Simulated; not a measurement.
# CdTeH: the cost of one run

Method: DFT PBE+D3(BJ), scalar-relativistic, plane waves, PAW.

7 further runs of the same task are left out: 7 set aside as unsound or not needed.

**1. The system as given**

It takes space group P3m1 (No. 156, trigonal). Conventional cell: a = 4.680 Å, b = 4.680 Å, c = 28.000 Å, α = 90.00°, β = 90.00°, γ = 120.00°. Cd (site symmetry 3m) has 3 Te at 2.75 Å as nearest neighbours. Around Te (site symmetry 3m) lie 3 Cd at 2.75 Å.

Structure file:

```cif
data_structure
_symmetry_space_group_name_H-M 'P3m1'
_symmetry_Int_Tables_number 156
_cell_length_a 4.6795
_cell_length_b 4.6795
_cell_length_c 28.0000
_cell_angle_alpha 90.000
_cell_angle_beta 90.000
_cell_angle_gamma 120.000
_cell_volume 531.00
loop_
_atom_site_label
_atom_site_type_symbol
_atom_site_symmetry_multiplicity
_atom_site_Wyckoff_symbol
_atom_site_fract_x
_atom_site_fract_y
_atom_site_fract_z
_atom_site_occupancy
Cd1 Cd 1 b 0.33333 0.66667 0.50946 1
Te1 Te 1 c 0.66667 0.33333 0.49054 1
```

This sheet was relaxed beforehand with the same method; its gap on the mesh is 1.29 eV.

**3. The grid**

Atoms count from 1 in the order of the input.

H is moved over the surface cell; relaxed at each place: the height of the adsorbate's atoms; substrate rigid; the origin of the map has the adsorbate above Cd1.

- position of H3 along the first surface vector, from above Cd1: 9 values from 0.000 to 0.889, periodic
- position of H3 along the second surface vector, from above Cd1: 9 values from 0.000 to 0.889, periodic

Relaxed at each point: the height of the adsorbate's atoms; substrate rigid. Points are written as (first, second).

The two vectors of the plane (Å): (4.679, 0.000, 0.000); (-2.340, 4.053, 0.000).

(The set-up runs are not shown.)

**4. Point (2/9, 4/9) of the map's two axes**

File input.yaml:

```yaml
crystal:
  lattice:
    - [4.6795476115, 0.0, 0.0]
    - [-2.3397738057, 4.0526071098, 0.0]
    - [0.0, 0.0, 16.0299487558]
  atoms:
    - { symbol: Cd, position: [0.3333333333, 0.6666666667, 0.2825928407] }
    - { symbol: Te, position: [0.6666666667, 0.3333333333, 0.249532925] }
    - { symbol: H, position: [0.5555555556, 1.1111111111, 0.3658787785], spin: 1.0 }
basis:
  ecutwfc: 420
kpoints:
  mp_grid: { grid: [6, 6, 1] }
hamiltonian:
  xc: pbe
  pseudopotentials: { kind: paw, paw: { folder: soft_1 } }
  dispersion: d3bj
scf:
  occupations: { method: gaussian, width: 0.05 }
output:
  forces: true
  eigenvalues: true
  populations: true
magnetization:
  spin_polarized: true
relax:
  adjacent_minimum: "off"
  f_tol: 0.025
  max_steps: 16
  constraints: [{ sites: [0, 1] }, { sites: [2], fix: xy }]
efield:
  axis: 3
  dipole_correction: true
  ramp_width: 0.04
```

Started as:

```sh
$ dft run input.yaml --threads 1 --pin off --max-ram 3072MiB --backend cpu --events-out ev --progress --plain --runs-dir out
```

What time and memory should one allow on 1 thread of Arm Neoverse V2, shared host?

About 4.1 min, with a peak of 0.68 GiB.
